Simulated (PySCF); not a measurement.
# C3H8SSi: NMR shifts at several levels of theory

How much do the NMR shifts of C3H8SSi (`[SiH3]SC1CC1`) depend on the level of theory, and what does each level cost?

Computed with PySCF 2.14.0, with density-fitted response routines of our own, on a single molecule in the gas phase. Atoms count from 0, in the outputs and in this text.

### Step 1. The molecule as given

13 atoms, charge 0, multiplicity 1; geometry from: GFN2-xTB. The atoms were then displaced at random by about 0.01 Å, so the start is not that level's minimum.

Bonds of the start (Å): Si0–S1 2.13, S1–C2 1.79, C2–C3 1.50, C3–C4 1.47, C4–C2 1.51, Si0–H5 1.45, Si0–H6 1.44, Si0–H7 1.48, C2–H8 1.10, C3–H9 1.08, C3–H10 1.08, C4–H11 1.09, C4–H12 1.09.

### Step 2. Relaxing the molecule at PBE0-D3(BJ)/def2-SVP

The job: settings as JSON, then the geometry in Å.

```
{"job": {"xc": "PBE0", "basis": "def2-SVP", "d3": "d3bj", "grid": 1, "shake": 0.01, "kind": "geom"}, "charge": 0, "multiplicity": 1}
Si    -2.337340     0.225820     0.248730
S     -0.571090     1.417010     0.302480
C      0.629980     0.094920     0.436030
C      1.056880    -0.690350    -0.773120
C      1.987320     0.285970    -0.198140
H     -2.307190    -0.608510    -0.931970
H     -2.397130    -0.559550     1.458590
H     -3.393340     1.254190     0.169190
H      0.591380    -0.399040     1.420360
H      0.544320    -0.437600    -1.693370
H      1.208890    -1.751390    -0.642280
H      2.865860    -0.071880     0.344100
H      2.127280     1.223520    -0.734680
```

On the command line:

```console
$ OMP_NUM_THREADS=1 python probes_run.py task.json out
```

One launch serves the whole session: the jobs run in the order shown.

What it wrote:

```text
step   0  E = -806.09852962  max force = 0.021614
step   1  E = -806.10294575  max force = 0.002126
step   2  E = -806.10300639  max force = 0.000725
step   3  E = -806.10302484  max force = 0.000498
step   4  E = -806.10302885  max force = 0.000469
step   5  E = -806.10303102  max force = 0.000261
optimisation converged
```

Run time: 51 s. Hardware: 1 thread of Arm Neoverse N1, shared host; peak memory 0.52 GiB.

The steps of the relaxation:

| step | energy from step 0 (eV) | largest force component (eV/Å) |
| --- | --- | --- |
| 0 | 0.0000 | 1.1114 |
| 1 | -0.1202 | 0.1093 |
| 2 | -0.1218 | 0.0373 |
| 3 | -0.1223 | 0.0256 |
| 4 | -0.1224 | 0.0241 |
| 5 | -0.1225 | 0.0134 |

Distances of close pairs at the start and the end, largest changes first:

| bond | before (Å) | after (Å) | change (Å) |
| --- | --- | --- | --- |
| Si0–H6 | 1.444 | 1.495 | +0.051 |
| Si0–H5 | 1.446 | 1.495 | +0.049 |
| C3–C4 | 1.466 | 1.497 | +0.031 |
| Si0–H7 | 1.476 | 1.491 | +0.015 |
| C3–H10 | 1.080 | 1.094 | +0.014 |
| Si0–S1 | 2.131 | 2.144 | +0.013 |
| C2–C4 | 1.510 | 1.499 | -0.011 |
| C3–H9 | 1.083 | 1.093 | +0.010 |

The end geometry stands in the next job.

| at the end point | value |
| --- | --- |
| point group (found at 0.08 Å tolerance) | C1 |
| rotational constants (GHz, main isotopes) | 6.590, 1.885, 1.589 |
| dipole moment (D) | 1.55 |

### Step 3. Nuclear shieldings: HF/pcSseg-1

The job: settings as JSON, then the geometry in Å.

```
{"job": {"kind": "nmr", "xc": "HF", "basis": "pcSseg-1", "pop": false}, "charge": 0, "multiplicity": 1}
Si    -2.343524     0.260019     0.347049
S     -0.561298     1.441331     0.505689
C      0.650348     0.110168     0.533685
C      0.939503    -0.694415    -0.701608
C      1.931699     0.316815    -0.216974
H     -2.348500    -0.552040    -0.907821
H     -2.486186    -0.668761     1.509553
H     -3.477028     1.229242     0.329761
H      0.715108    -0.404435     1.497782
H      0.368396    -0.453410    -1.602150
H      1.163790    -1.756923    -0.572988
H      2.854892    -0.029817     0.254776
H      2.031847     1.243144    -0.788890
```

With the program's defaults for keys left out, this is: GIAO HF/pcSseg-1 NMR shielding, non-relativistic, gas phase.

What it wrote:

```text
final grid: 100272 points
cycle   1  E = -804.5694278344  dE =  8.294e-01  |g| = 4.211e-01  |ddm| = 3.106e+00
cycle   2  E = -804.6303652923  dE = -6.094e-02  |g| = 1.803e-01  |ddm| = 5.930e-01
cycle   3  E = -804.6390063139  dE = -8.641e-03  |g| = 5.884e-02  |ddm| = 2.395e-01
cycle   4  E = -804.6403288903  dE = -1.323e-03  |g| = 1.182e-02  |ddm| = 9.408e-02
cycle   5  E = -804.6403806770  dE = -5.179e-05  |g| = 3.083e-03  |ddm| = 2.104e-02
cycle   6  E = -804.6403870580  dE = -6.381e-06  |g| = 1.078e-03  |ddm| = 9.154e-03
cycle   7  E = -804.6403878748  dE = -8.169e-07  |g| = 3.045e-04  |ddm| = 3.483e-03
cycle   8  E = -804.6403879405  dE = -6.570e-08  |g| = 9.567e-05  |ddm| = 9.126e-04
cycle   9  E = -804.6403879461  dE = -5.519e-09  |g| = 2.274e-05  |ddm| = 2.521e-04
cycle  10  E = -804.6403879464  dE = -3.456e-10  |g| = 6.314e-06  |ddm| = 6.116e-05
converged SCF energy = -804.6403879464

GIAO shielding tensors (ppm)
atom      isotropic    diamagn.    paramagn.     s11        s22        s33       span
  0 Si     442.994     874.944    -431.950    401.255    437.276    490.452     89.197
  1 S      697.353    1056.853    -359.500    517.208    642.248    932.603    415.396
  2 C      185.818     251.652     -65.833    157.886    165.579    233.991     76.105
  3 C      183.256     250.488     -67.232    144.913    182.110    222.744     77.831
  4 C      183.375     253.473     -70.099    149.040    180.439    220.645     71.605
  5 H       27.481      29.067      -1.587     23.228     26.690     32.523      9.295
  6 H       27.467      28.645      -1.177     23.777     25.426     33.199      9.422
  7 H       27.530      27.992      -0.462     23.907     24.775     33.908     10.001
  8 H       30.490      32.164      -1.674     22.103     28.046     41.321     19.219
  9 H       31.289      31.302      -0.013     25.742     28.581     39.544     13.801
 10 H       30.992      31.046      -0.054     25.330     25.780     41.866     16.536
 11 H       30.863      30.667       0.196     24.580     25.902     42.106     17.525
 12 H       31.086      31.056       0.030     24.588     28.665     40.004     15.416
```

Run time: 10 s. Hardware: 1 thread of Arm Neoverse N1, shared host; peak memory 0.81 GiB.

Shifts follow as δ = σ(reference) − σ, with reference shieldings (ppm) from runs at the same level and on the same kind of geometry: ¹H TMS 31.69, ¹³C TMS 190.8, ²⁹Si TMS 393.4, ³³S CS2 514. The references are single molecules in the gas phase. Atoms listed in one row are averaged.

| atoms | environment | σ (ppm) | δ (ppm) |
| --- | --- | --- | --- |
| C3, C4 | three-membered-ring carbon | 183.3 | 7.5 |
| C2 | three-membered-ring carbon | 185.8 | 5.0 |
| H5, H6, H7 | hydrogen on a silicon bonded to S | 27.49 | 4.19 |
| H8 | hydrogen on a three-membered-ring carbon | 30.49 | 1.20 |
| H10, H11 | hydrogen on a three-membered-ring carbon | 30.93 | 0.76 |
| H9, H12 | hydrogen on a three-membered-ring carbon | 31.19 | 0.50 |
| Si0 | silicon bonded to S, 3 H | 443.0 | -49.6 |
| S1 | sulfur bonded to C, Si | 697 | -184 |

Ring of atoms C2, C3, C4: NICS(0) -43.6, NICS(1) -9.3, NICS(1)zz -23.1 ppm (means of both faces).

In rings of three or four atoms NICS is ruled by the nearby σ bonds, so it says little on aromaticity.

### Step 4. Nuclear shieldings: LDA/pcSseg-1

The job, as its differences from that of step 3:

```diff
@@ -1,2 +1,2 @@
-{"job": {"kind": "nmr", "xc": "HF", "basis": "pcSseg-1", "pop": false}, "charge": 0, "multiplicity": 1}
+{"job": {"kind": "nmr", "xc": "LDA", "basis": "pcSseg-1", "pop": false}, "charge": 0, "multiplicity": 1}
 Si    -2.343524     0.260019     0.347049
```

With the program's defaults for keys left out, this is: GIAO LDA/pcSseg-1 NMR shielding, non-relativistic, gas phase.

What it wrote:

```text
coarse grid: 11472 points
cycle   1  E = -803.0311957977  dE =  3.082e-01  |g| = 4.321e-01  |ddm| = 3.254e+00
cycle   2  E = -802.9458863190  dE =  8.531e-02  |g| = 7.105e-01  |ddm| = 1.174e+00
cycle   3  E = -803.0822381178  dE = -1.364e-01  |g| = 8.067e-02  |ddm| = 8.306e-01
cycle   4  E = -803.0837591438  dE = -1.521e-03  |g| = 4.323e-02  |ddm| = 1.695e-01
cycle   5  E = -803.0842113696  dE = -4.522e-04  |g| = 8.693e-03  |ddm| = 4.792e-02
cycle   6  E = -803.0842283711  dE = -1.700e-05  |g| = 3.267e-03  |ddm| = 1.326e-02
cycle   7  E = -803.0842312401  dE = -2.869e-06  |g| = 5.886e-04  |ddm| = 4.579e-03
final grid: 100272 points
cycle   8  E = -803.1162733707  dE = -3.067e-05  |g| = 2.990e-03  |ddm| = 1.737e-02
cycle   9  E = -803.1162702186  dE =  3.152e-06  |g| = 4.568e-03  |ddm| = 7.383e-03
cycle  10  E = -803.1162755674  dE = -5.349e-06  |g| = 5.663e-04  |ddm| = 4.874e-03
cycle  11  E = -803.1162756468  dE = -7.937e-08  |g| = 2.240e-04  |ddm| = 1.039e-03
cycle  12  E = -803.1162756593  dE = -1.256e-08  |g| = 5.852e-05  |ddm| = 2.683e-04
cycle  13  E = -803.1162756602  dE = -9.120e-10  |g| = 1.067e-05  |ddm| = 7.613e-05
converged SCF energy = -803.1162756602

GIAO shielding tensors (ppm)
atom      isotropic    diamagn.    paramagn.     s11        s22        s33       span
  0 Si     375.597     880.342    -504.744    313.924    364.987    447.882    133.958
  1 S      595.091    1057.775    -462.684    396.401    517.380    871.492    475.091
  2 C      162.872     253.260     -90.388    132.642    141.342    214.630     81.988
  3 C      168.537     252.053     -83.516    126.855    170.528    208.229     81.374
  4 C      167.663     254.604     -86.941    132.756    167.242    202.991     70.235
  5 H       25.930      28.503      -2.573     21.902     24.933     30.955      9.053
  6 H       25.968      27.997      -2.028     22.282     23.857     31.765      9.483
  7 H       26.018      27.239      -1.221     22.661     23.395     31.998      9.337
  8 H       29.038      31.384      -2.346     21.105     27.269     38.739     17.634
  9 H       30.416      30.927      -0.511     25.689     27.934     37.625     11.936
 10 H       30.026      30.369      -0.344     24.629     25.376     40.071     15.442
 11 H       29.915      29.708       0.207     24.002     25.492     40.251     16.248
 12 H       30.140      30.489      -0.349     24.298     28.270     37.851     13.553
```

Run time: 21 s. Hardware: 1 thread of Arm Neoverse N1, shared host; peak memory 0.81 GiB.

In short: δ C2 17.8, C3 12.6, Si0 -57.2, S1 -115, H5 4.86, H8 1.79 ppm (means over like atoms).

### Step 5. NMR shieldings: PBE/pcSseg-1

The job, as its differences from that of step 4:

```diff
@@ -1,2 +1,2 @@
-{"job": {"kind": "nmr", "xc": "LDA", "basis": "pcSseg-1", "pop": false}, "charge": 0, "multiplicity": 1}
+{"job": {"kind": "nmr", "xc": "PBE", "basis": "pcSseg-1", "pop": false}, "charge": 0, "multiplicity": 1}
 Si    -2.343524     0.260019     0.347049
```

With the program's defaults for keys left out, this is: GIAO PBE/pcSseg-1 NMR shielding, non-relativistic, gas phase.

What it wrote:

```text
coarse grid: 11472 points
cycle   1  E = -806.1795808113  dE =  3.108e-01  |g| = 4.059e-01  |ddm| = 3.258e+00
cycle   2  E = -806.1112058870  dE =  6.837e-02  |g| = 6.498e-01  |ddm| = 1.099e+00
cycle   3  E = -806.2259023994  dE = -1.147e-01  |g| = 7.377e-02  |ddm| = 7.560e-01
cycle   4  E = -806.2272117574  dE = -1.309e-03  |g| = 3.745e-02  |ddm| = 1.505e-01
cycle   5  E = -806.2275520799  dE = -3.403e-04  |g| = 8.061e-03  |ddm| = 4.232e-02
cycle   6  E = -806.2275669545  dE = -1.487e-05  |g| = 2.636e-03  |ddm| = 1.146e-02
cycle   7  E = -806.2275688437  dE = -1.889e-06  |g| = 5.666e-04  |ddm| = 3.993e-03
final grid: 100272 points
cycle   8  E = -806.2703799276  dE = -1.681e-05  |g| = 1.186e-02  |ddm| = 2.935e-02
cycle   9  E = -806.2702994922  dE =  8.044e-05  |g| = 2.112e-02  |ddm| = 3.060e-02
cycle  10  E = -806.2704142906  dE = -1.148e-04  |g| = 1.567e-03  |ddm| = 2.239e-02
cycle  11  E = -806.2704149610  dE = -6.704e-07  |g| = 4.487e-04  |ddm| = 2.488e-03
cycle  12  E = -806.2704150103  dE = -4.922e-08  |g| = 9.738e-05  |ddm| = 5.457e-04
cycle  13  E = -806.2704150130  dE = -2.764e-09  |g| = 2.330e-05  |ddm| = 1.668e-04
cycle  14  E = -806.2704150132  dE = -1.310e-10  |g| = 6.743e-06  |ddm| = 3.199e-05
converged SCF energy = -806.2704150132

GIAO shielding tensors (ppm)
atom      isotropic    diamagn.    paramagn.     s11        s22        s33       span
  0 Si     390.468     879.653    -489.185    333.322    382.683    455.400    122.078
  1 S      604.024    1057.989    -453.966    415.571    528.254    868.247    452.676
  2 C      163.505     252.662     -89.157    135.101    141.715    213.699     78.598
  3 C      167.945     251.390     -83.445    128.580    168.710    206.546     77.966
  4 C      167.257     253.933     -86.676    133.766    166.154    201.852     68.087
  5 H       26.487      29.066      -2.580     22.522     25.501     31.437      8.915
  6 H       26.519      28.550      -2.031     22.924     24.427     32.207      9.283
  7 H       26.607      27.765      -1.158     23.295     24.004     32.524      9.229
  8 H       29.506      31.944      -2.437     21.615     27.821     39.084     17.469
  9 H       30.785      31.378      -0.593     26.084     28.531     37.740     11.656
 10 H       30.414      30.781      -0.366     25.130     25.971     40.142     15.012
 11 H       30.308      30.049       0.259     24.501     26.103     40.321     15.820
 12 H       30.553      30.879      -0.326     24.781     28.851     38.027     13.246
```

It took 27 s on 1 thread of Arm Neoverse N1, shared host; peak memory 0.72 GiB.

This run: δ C2 16.5, C3 12.4, Si0 -55.9, S1 -113, H5 4.66, H8 1.69 ppm (means over like atoms).

### Step 6. Nuclear shieldings: BLYP/pcSseg-1

The job, as its differences from that of step 5:

```diff
@@ -1,2 +1,2 @@
-{"job": {"kind": "nmr", "xc": "PBE", "basis": "pcSseg-1", "pop": false}, "charge": 0, "multiplicity": 1}
+{"job": {"kind": "nmr", "xc": "BLYP", "basis": "pcSseg-1", "pop": false}, "charge": 0, "multiplicity": 1}
 Si    -2.343524     0.260019     0.347049
```

With the program's defaults for keys left out, this is: GIAO BLYP/pcSseg-1 NMR shielding, non-relativistic, gas phase.

What it wrote:

```text
coarse grid: 11472 points
cycle   1  E = -806.5802217968  dE =  3.075e-01  |g| = 4.334e-01  |ddm| = 3.260e+00
cycle   2  E = -806.4990829841  dE =  8.114e-02  |g| = 7.014e-01  |ddm| = 1.186e+00
cycle   3  E = -806.6327933572  dE = -1.337e-01  |g| = 8.074e-02  |ddm| = 8.275e-01
cycle   4  E = -806.6343849142  dE = -1.592e-03  |g| = 4.036e-02  |ddm| = 1.621e-01
cycle   5  E = -806.6347752092  dE = -3.903e-04  |g| = 9.120e-03  |ddm| = 4.486e-02
cycle   6  E = -806.6347942792  dE = -1.907e-05  |g| = 2.955e-03  |ddm| = 1.260e-02
cycle   7  E = -806.6347966379  dE = -2.359e-06  |g| = 6.461e-04  |ddm| = 4.409e-03
final grid: 100272 points
cycle   8  E = -806.6793812203  dE = -2.481e-05  |g| = 7.092e-03  |ddm| = 2.005e-02
cycle   9  E = -806.6793564864  dE =  2.473e-05  |g| = 1.203e-02  |ddm| = 1.642e-02
cycle  10  E = -806.6793936750  dE = -3.719e-05  |g| = 1.269e-03  |ddm| = 1.187e-02
cycle  11  E = -806.6793941220  dE = -4.471e-07  |g| = 2.812e-04  |ddm| = 1.996e-03
cycle  12  E = -806.6793941390  dE = -1.702e-08  |g| = 9.598e-05  |ddm| = 3.119e-04
cycle  13  E = -806.6793941414  dE = -2.421e-09  |g| = 1.852e-05  |ddm| = 1.329e-04
cycle  14  E = -806.6793941415  dE = -8.640e-11  |g| = 6.044e-06  |ddm| = 2.872e-05
converged SCF energy = -806.6793941415

GIAO shielding tensors (ppm)
atom      isotropic    diamagn.    paramagn.     s11        s22        s33       span
  0 Si     380.183     879.342    -499.158    322.908    372.448    445.195    122.287
  1 S      578.048    1058.462    -480.414    382.804    504.272    847.067    464.263
  2 C      158.357     252.288     -93.931    128.720    136.136    210.214     81.495
  3 C      163.167     251.084     -87.917    123.018    163.516    202.967     79.949
  4 C      162.711     253.224     -90.513    128.379    161.220    198.534     70.155
  5 H       26.746      29.504      -2.758     22.855     25.776     31.606      8.751
  6 H       26.784      28.936      -2.152     23.253     24.728     32.371      9.117
  7 H       26.902      28.040      -1.138     23.659     24.316     32.732      9.073
  8 H       29.693      32.224      -2.531     21.949     28.147     38.982     17.033
  9 H       30.956      31.819      -0.863     26.382     28.829     37.656     11.275
 10 H       30.585      30.998      -0.413     25.414     26.340     40.001     14.588
 11 H       30.497      30.050       0.447     24.813     26.493     40.184     15.371
 12 H       30.762      31.078      -0.316     25.106     29.202     37.978     12.871
```

It took 27 s on 1 thread of Arm Neoverse N1, shared host; peak memory 0.72 GiB.

Key values: δ C2 17.0, C3 12.4, Si0 -56.7, S1 -96, H5 4.55, H8 1.67 ppm (means over like atoms).

### Step 7. Nuclear shieldings: BP86/pcSseg-1

The job, as its differences from that of step 6:

```diff
@@ -1,2 +1,2 @@
-{"job": {"kind": "nmr", "xc": "BLYP", "basis": "pcSseg-1", "pop": false}, "charge": 0, "multiplicity": 1}
+{"job": {"kind": "nmr", "xc": "BP86", "basis": "pcSseg-1", "pop": false}, "charge": 0, "multiplicity": 1}
 Si    -2.343524     0.260019     0.347049
```

Level: GIAO BP86/pcSseg-1 NMR shielding, non-relativistic, gas phase.

What it wrote:

```text
coarse grid: 11472 points
cycle   1  E = -806.7386708421  dE =  3.106e-01  |g| = 3.975e-01  |ddm| = 3.254e+00
cycle   2  E = -806.6766792341  dE =  6.199e-02  |g| = 6.272e-01  |ddm| = 1.052e+00
cycle   3  E = -806.7831274202  dE = -1.064e-01  |g| = 7.168e-02  |ddm| = 7.233e-01
cycle   4  E = -806.7843606551  dE = -1.233e-03  |g| = 3.653e-02  |ddm| = 1.469e-01
cycle   5  E = -806.7846868915  dE = -3.262e-04  |g| = 7.981e-03  |ddm| = 4.149e-02
cycle   6  E = -806.7847015630  dE = -1.467e-05  |g| = 2.571e-03  |ddm| = 1.133e-02
cycle   7  E = -806.7847033546  dE = -1.792e-06  |g| = 5.603e-04  |ddm| = 3.772e-03
final grid: 100272 points
cycle   8  E = -806.8283801137  dE = -3.343e-05  |g| = 4.170e-03  |ddm| = 2.208e-02
cycle   9  E = -806.8283713810  dE =  8.733e-06  |g| = 7.022e-03  |ddm| = 9.595e-03
cycle  10  E = -806.8283840669  dE = -1.269e-05  |g| = 6.645e-04  |ddm| = 7.197e-03
cycle  11  E = -806.8283841932  dE = -1.263e-07  |g| = 3.366e-04  |ddm| = 1.268e-03
cycle  12  E = -806.8283841872  dE =  6.015e-09  |g| = 6.495e-05  |ddm| = 3.467e-04
cycle  13  E = -806.8283841883  dE = -1.150e-09  |g| = 1.603e-05  |ddm| = 1.105e-04
cycle  14  E = -806.8283841884  dE = -7.208e-11  |g| = 4.214e-06  |ddm| = 2.628e-05
converged SCF energy = -806.8283841884

GIAO shielding tensors (ppm)
atom      isotropic    diamagn.    paramagn.     s11        s22        s33       span
  0 Si     388.367     879.625    -491.258    331.504    380.841    452.757    121.253
  1 S      600.976    1058.192    -457.216    413.148    524.867    864.914    451.766
  2 C      163.102     253.148     -90.045    134.460    141.400    213.446     78.986
  3 C      167.415     251.802     -84.387    128.025    167.990    206.229     78.205
  4 C      166.785     254.290     -87.505    133.206    165.468    201.681     68.475
  5 H       26.560      29.176      -2.617     22.605     25.577     31.496      8.891
  6 H       26.590      28.644      -2.053     22.996     24.512     32.264      9.268
  7 H       26.684      27.827      -1.143     23.367     24.081     32.603      9.236
  8 H       29.576      32.002      -2.426     21.725     27.900     39.101     17.376
  9 H       30.836      31.488      -0.652     26.133     28.599     37.776     11.643
 10 H       30.483      30.850      -0.367     25.216     26.054     40.179     14.963
 11 H       30.382      30.082       0.301     24.603     26.185     40.359     15.756
 12 H       30.608      30.938      -0.329     24.851     28.905     38.069     13.218
```

Wall time 27 s (1 thread of Arm Neoverse N1, shared host); peak memory 0.72 GiB.

In short: δ C2 16.6, C3 12.6, Si0 -54.5, S1 -111, H5 4.65, H8 1.69 ppm (means over like atoms).

### Step 8. NMR shieldings: OPBE/pcSseg-1

The job, as its differences from that of step 7:

```diff
@@ -1,2 +1,2 @@
-{"job": {"kind": "nmr", "xc": "BP86", "basis": "pcSseg-1", "pop": false}, "charge": 0, "multiplicity": 1}
+{"job": {"kind": "nmr", "xc": "OPBE", "basis": "pcSseg-1", "pop": false}, "charge": 0, "multiplicity": 1}
 Si    -2.343524     0.260019     0.347049
```

Method: GIAO OPBE/pcSseg-1 NMR shielding, non-relativistic, gas phase.

What it wrote:

```text
coarse grid: 11472 points
cycle   1  E = -806.5804145162  dE =  2.944e-01  |g| = 3.588e-01  |ddm| = 3.281e+00
cycle   2  E = -806.5360852878  dE =  4.433e-02  |g| = 5.488e-01  |ddm| = 1.038e+00
cycle   3  E = -806.6191400164  dE = -8.305e-02  |g| = 6.022e-02  |ddm| = 6.555e-01
cycle   4  E = -806.6200034988  dE = -8.635e-04  |g| = 3.191e-02  |ddm| = 1.262e-01
cycle   5  E = -806.6202604950  dE = -2.570e-04  |g| = 7.546e-03  |ddm| = 3.862e-02
cycle   6  E = -806.6202739769  dE = -1.348e-05  |g| = 2.307e-03  |ddm| = 1.073e-02
cycle   7  E = -806.6202754421  dE = -1.465e-06  |g| = 5.027e-04  |ddm| = 3.484e-03
final grid: 100272 points
cycle   8  E = -806.6463253630  dE = -1.159e-04  |g| = 1.516e-02  |ddm| = 5.378e-02
cycle   9  E = -806.6462211688  dE =  1.042e-04  |g| = 2.426e-02  |ddm| = 4.580e-02
cycle  10  E = -806.6463794458  dE = -1.583e-04  |g| = 2.329e-03  |ddm| = 3.100e-02
cycle  11  E = -806.6463804069  dE = -9.610e-07  |g| = 1.134e-03  |ddm| = 4.017e-03
cycle  12  E = -806.6463807528  dE = -3.460e-07  |g| = 1.831e-04  |ddm| = 1.494e-03
cycle  13  E = -806.6463807620  dE = -9.180e-09  |g| = 4.727e-05  |ddm| = 2.695e-04
cycle  14  E = -806.6463807625  dE = -5.064e-10  |g| = 1.557e-05  |ddm| = 5.813e-05
converged SCF energy = -806.6463807625

GIAO shielding tensors (ppm)
atom      isotropic    diamagn.    paramagn.     s11        s22        s33       span
  0 Si     411.954     879.694    -467.740    358.678    406.000    471.183    112.505
  1 S      637.029    1058.132    -421.102    466.519    559.925    884.644    418.124
  2 C      169.247     252.656     -83.409    143.340    148.231    216.171     72.831
  3 C      173.214     251.471     -78.258    137.256    173.678    208.707     71.451
  4 C      172.457     254.392     -81.935    141.359    171.587    204.424     63.065
  5 H       26.593      28.913      -2.320     22.606     25.611     31.562      8.956
  6 H       26.605      28.438      -1.834     23.046     24.483     32.285      9.239
  7 H       26.709      27.726      -1.017     23.365     24.112     32.651      9.286
  8 H       29.542      31.959      -2.416     21.537     27.759     39.331     17.794
  9 H       30.749      31.134      -0.385     25.890     28.565     37.791     11.902
 10 H       30.449      30.818      -0.369     25.133     25.962     40.250     15.116
 11 H       30.321      30.255       0.066     24.459     26.076     40.427     15.969
 12 H       30.531      30.837      -0.307     24.670     28.805     38.116     13.445
```

It took 26 s on 1 thread of Arm Neoverse N1, shared host; peak memory 0.72 GiB.

In short: δ C2 15.9, C3 12.3, Si0 -51.7, S1 -130, H5 4.59, H8 1.69 ppm (means over like atoms).

(Continued in part 2 of 2.)
